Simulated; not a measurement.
# SiCNCl2F (SMILES N#C[Si](F)(Cl)Cl) at r2SCAN0/cc-pVDZ

Aim: the energy change on altering one bond length of SiCNCl2F at r2SCAN0/cc-pVDZ, from 2 runs. 

The calculation is run with an electronic-structure code.

136 further runs of the same task are left out: 6 that didn't finish, 130 set aside as unsound or not needed. Runs told in other sessions of the task aren't counted.

**1. Starting point**

SiCNCl2F has 6 atoms, charge 0, and is taken as a singlet. As SMILES, `N#C[Si](F)(Cl)Cl`. The coordinates come from a PBE0-D4/def2-TZVP relaxation.

Bond lengths: N1–C2 1.151 Å, C2–Si3 1.830 Å, Si3–F4 1.572 Å, Si3–Cl5 2.006 Å, Si3–Cl6 2.006 Å. Angles: N1–C2–Si3 179.1°, C2–Si3–F4 107.4°, C2–Si3–Cl5 109.0°, C2–Si3–Cl6 109.0°, F4–Si3–Cl5 109.6°, F4–Si3–Cl6 109.6°, Cl5–Si3–Cl6 112.0°.

**2. The energy at r2SCAN0/cc-pVDZ**

input.yaml reads:

```yaml
crystal:
  periodic: [false, false, false]
  atoms:
    - symbol: N
      position_ang: [1.752600, -1.361000, 1.114200]
    - symbol: C
      position_ang: [0.923100, -0.763300, 0.585900]
    - symbol: Si
      position_ang: [-0.381900, 0.210300, -0.249400]
    - symbol: F
      position_ang: [-1.471500, -0.801900, -0.758800]
    - symbol: Cl
      position_ang: [0.422900, 1.177100, -1.812500]
    - symbol: Cl
      position_ang: [-1.203100, 1.474700, 1.074300]
basis:
  gaussian:
    orbitals: cc-pVDZ
hamiltonian:
  xc: {name: r2SCAN0}
accuracy: high
output: {orbitals: {seedname: orbitals}}
total_charge: 0
```

Run with:

```console
dft run input.yaml --threads 1 --pin off --max-ram 3480MiB --events-out events.jsonl --progress --plain --runs-dir runs
```

Standard output:

```text
Warning: RAYON_NUM_THREADS=1 ignored (pool sized by the plan → 1); use --threads N
Functional definition: r2SCAN0
  name "r2SCAN0"
  parameter a = 0.25
  parameter k0 = 0.174
  parameter k1 = 0.065
  parameter a1 = 4.9479
  exchange = (1 - a)*r2scan_x(k0 = k0, k1 = k1, a1 = a1) + a*exact_x
  correlation = r2scan_c
2106 factors; integrals over basis functions are off by at most 3.2e-9 eV
mean field evaluation 1: about -38161.2506 eV, gradient 4.2e1 eV
mean field evaluation 2: about -38155.0494 eV, gradient 6.8e1 eV
mean field evaluation 4: about -38164.8042 eV, gradient 3.4e0 eV
mean field evaluation 8: about -38165.0566 eV, gradient 6.2e-1 eV
mean field evaluation 16: about -38165.0576 eV, gradient 3.0e-5 eV
mean field -38165.05756691 eV, -1402.5399963789 hartree, gradient 8.1e-8 eV, S^2 0.000000; 0 other end points of the search recorded, 0 dependent functions left out
reference -38165.05756736 eV, -1402.5399963954 hartree; 35, 35 occupied and 61, 61 virtual orbitals, 2106 factors
Total energy: -38165.05756736 eV, -1402.5399963954 hartree
```


**3. The distorted shape, same level**

run.yaml reads:

```yaml
basis:
  gaussian: {orbitals: cc-pVDZ}
crystal:
  periodic: [false, false, false]
  atoms:
    - symbol: "N"
      position_ang: [1.108776, -2.134420, 2.364648]
    - symbol: C
      position_ang: [0.279276, -1.536720, 1.836348]
    - symbol: Si
      position_ang: [-1.025724, -0.563120, 1.001048]
    - symbol: F
      position_ang: [-2.115324, -1.575320, 0.491648]
    - symbol: Cl
      position_ang: [0.422900, 1.177100, -1.812500]
    - symbol: Cl
      position_ang: [-1.846924, 0.701280, 2.324748]
hamiltonian: {xc: {name: r2SCAN0}}
accuracy: high
output: {orbitals: {seedname: orbitals}}
```

Run with:

```console
dft run run.yaml --threads 1 --pin off --max-ram 3480MiB --events-out events.jsonl --progress --plain --runs-dir runs
```

Standard output:

```text
Warning: RAYON_NUM_THREADS=1 ignored (pool sized by the plan → 1); use --threads N
Functional definition: r2SCAN0
  name "r2SCAN0"
  parameter a = 0.25
  parameter k0 = 0.174
  parameter k1 = 0.065
  parameter a1 = 4.9479
  exchange = (1 - a)*r2scan_x(k0 = k0, k1 = k1, a1 = a1) + a*exact_x
  correlation = r2scan_c
2045 factors; integrals over basis functions are off by at most 2.9e-9 eV
mean field evaluation 1: about -38152.9524 eV, gradient 4.8e1 eV
mean field evaluation 2: about -38024.4260 eV, gradient 1.8e2 eV
mean field evaluation 4: about -38149.7811 eV, gradient 4.4e1 eV
mean field evaluation 8: about -38160.2403 eV, gradient 7.9e-1 eV
mean field evaluation 16: about -38160.4372 eV, gradient 2.8e-3 eV
mean field evaluation 32: about -38160.4372 eV, gradient 6.3e-8 eV
mean field -38160.43720483 eV, -1402.3702012040 hartree, gradient 6.2e-8 eV, S^2 0.000000; 0 other end points of the search recorded, 0 dependent functions left out
reference -38160.43720533 eV, -1402.3702012226 hartree; 35, 35 occupied and 61, 61 virtual orbitals, 2045 factors
Total energy: -38160.43720533 eV, -1402.3702012226 hartree
```


**4. Results**

At r2SCAN0/cc-pVDZ:

| quantity | value |
| --- | --- |
| first shape: total energy | -1402.54000 Eh |
| first shape: HOMO energy | -10.39 eV |
| first shape: LUMO energy | -1.18 eV |
| first shape: HOMO–LUMO gap | 9.21 eV |
| distorted shape: total energy | -1402.37020 Eh |
| distorted shape: HOMO energy | -8.16 eV |
| distorted shape: LUMO energy | -5.89 eV |
| distorted shape: HOMO–LUMO gap | 2.27 eV |
| energy change with the Si3–Cl5 bond stretched from 2.006 to 3.611 Å | 4.620 eV |

One bond (distorted shape) is far stretched, which a spin-restricted single reference describes badly; a broken-symmetry solution may lie lower. With the Si3–Cl5 bond stretched from 2.006 to 3.611 Å the energy rises by 4.62 eV (107 kcal/mol). The first shape isn't relaxed at this level, so the change isn't measured from a minimum. A restricted reference can't describe the breaking bond well at this length.

Of two timed runs behind this (inputs of 6 atoms), the shorter took 27 s of wall time and the longer 34 s, on one thread of Arm Neoverse V1. The hosts were shared, so the times are rough. The program was a development build.
